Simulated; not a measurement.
# H3Ru28O slab: relaxing the atoms and single point

Method: DFT r2SCAN, scalar-relativistic, plane waves, PAW.

## (1) The system as given

It takes space group P3m1 (No. 156, trigonal). Conventional cell: a = 5.412 Å, b = 5.412 Å, c = 30.246 Å, α = 90.00°, β = 90.00°, γ = 120.00°. Ru (site symmetry m) is surrounded by 9 Ru at 2.65 to 2.71 Å. Around Ru (site symmetry 3m) lie 12 Ru at 2.65 to 2.71 Å. Ru (site symmetry m) is surrounded by 12 Ru at 2.65 to 2.71 Å. Around Ru (site symmetry m) lie 2 H at 1.88 Å and 1 O at 1.97 Å.

Coordinates:

```xyz
32
Lattice="5.4120 0.0000 0.0000 2.7060 4.6869 0.0000 0.0000 0.0000 30.2460" Properties=species:S:1:pos:R:3 pbc="T T T"
Ru    0.0000    0.0000    8.7000
Ru    1.3530    0.7812   10.8410
Ru    0.0000    0.0000   12.9820
Ru    1.3530    0.7812   15.1230
Ru    0.0000    0.0000   17.2640
Ru    1.3530    0.7812   19.4050
Ru    0.0000    0.0000   21.5460
Ru    1.3530    2.3435    8.7000
Ru    2.7060    3.1246   10.8410
Ru    1.3530    2.3435   12.9820
Ru    2.7060    3.1246   15.1230
Ru    1.3530    2.3435   17.2640
Ru    2.7060    3.1246   19.4050
Ru    1.3530    2.3435   21.5460
Ru    2.7060    0.0000    8.7000
Ru    4.0590    0.7812   10.8410
Ru    2.7060    0.0000   12.9820
Ru    4.0590    0.7812   15.1230
Ru    2.7060    0.0000   17.2640
Ru    4.0590    0.7812   19.4050
Ru    2.7060    0.0000   21.5460
Ru    4.0590    2.3435    8.7000
Ru    5.4120    3.1246   10.8410
Ru    4.0590    2.3435   12.9820
Ru    5.4120    3.1246   15.1230
Ru    4.0590    2.3435   17.2640
Ru    5.4120    3.1246   19.4050
Ru    4.0590    2.3435   21.5460
O     1.3530    0.7812   22.7460
H     4.0590    0.7812   22.5960
H     2.7060    3.1246   22.5960
H     5.4120    3.1246   22.5960
```

## (2) Relaxing the atoms: H3Ru28O slab, no spin

The input, input.yaml:

```yaml
crystal:
  lattice:
    - [5.412, 0.0, 0.0]
    - [2.706, 4.6869294853, 0.0]
    - [0.0, 0.0, 30.246]
  atoms:
    - { symbol: Ru, position: [0.0, 0.0, 0.287641341] }
    - { symbol: Ru, position: [0.1666666667, 0.1666666667, 0.3584275607] }
    - { symbol: Ru, position: [0.0, 0.0, 0.4292137803] }
    - { symbol: Ru, position: [0.1666666667, 0.1666666667, 0.5] }
    - { symbol: Ru, position: [0.0, 0.0, 0.5707862197] }
    - { symbol: Ru, position: [0.1666666667, 0.1666666667, 0.6415724393] }
    - { symbol: Ru, position: [0.0, 0.0, 0.712358659] }
    - { symbol: Ru, position: [0.0, 0.5, 0.287641341] }
    - { symbol: Ru, position: [0.1666666667, 0.6666666667, 0.3584275607] }
    - { symbol: Ru, position: [0.0, 0.5, 0.4292137803] }
    - { symbol: Ru, position: [0.1666666667, 0.6666666667, 0.5] }
    - { symbol: Ru, position: [0.0, 0.5, 0.5707862197] }
    - { symbol: Ru, position: [0.1666666667, 0.6666666667, 0.6415724393] }
    - { symbol: Ru, position: [0.0, 0.5, 0.712358659] }
    - { symbol: Ru, position: [0.5, 0.0, 0.287641341] }
    - { symbol: Ru, position: [0.6666666667, 0.1666666667, 0.3584275607] }
    - { symbol: Ru, position: [0.5, 0.0, 0.4292137803] }
    - { symbol: Ru, position: [0.6666666667, 0.1666666667, 0.5] }
    - { symbol: Ru, position: [0.5, 0.0, 0.5707862197] }
    - { symbol: Ru, position: [0.6666666667, 0.1666666667, 0.6415724393] }
    - { symbol: Ru, position: [0.5, 0.0, 0.712358659] }
    - { symbol: Ru, position: [0.5, 0.5, 0.287641341] }
    - { symbol: Ru, position: [0.6666666667, 0.6666666667, 0.3584275607] }
    - { symbol: Ru, position: [0.5, 0.5, 0.4292137803] }
    - { symbol: Ru, position: [0.6666666667, 0.6666666667, 0.5] }
    - { symbol: Ru, position: [0.5, 0.5, 0.5707862197] }
    - { symbol: Ru, position: [0.6666666667, 0.6666666667, 0.6415724393] }
    - { symbol: Ru, position: [0.5, 0.5, 0.712358659] }
    - { symbol: O, position: [0.1666666667, 0.1666666667, 0.7520333267] }
    - { symbol: H, position: [0.6666666667, 0.1666666667, 0.7470739933] }
    - { symbol: H, position: [0.1666666667, 0.6666666667, 0.7470739933] }
    - { symbol: H, position: [0.6666666667, 0.6666666667, 0.7470739933] }
scf:
  occupations: { method: gaussian, width: 0.1 }
output:
  forces: true
  stress: false
  efg: {}
  write_density: true
  write_potential: true
  elf: true
  volumetric_format: npy
hamiltonian:
  xc: r2scan
efield:
  axis: 3
  dipole_correction: true
kpoints:
  mp_grid: { grid: [8, 8, 1] }
relax:
  f_tol: 0.01
```

Launch:

```bash
> dft run input.yaml --threads 8 --pin off --max-ram 20480MiB --backend cpu --events-out ev --progress --plain --runs-dir out
```

**Question.** How long does this run take on 8 threads of AMD EPYC 9R45 (Zen 5), shared host, and how much memory does it need?

About 4.4 min, with a peak of 12 GiB.
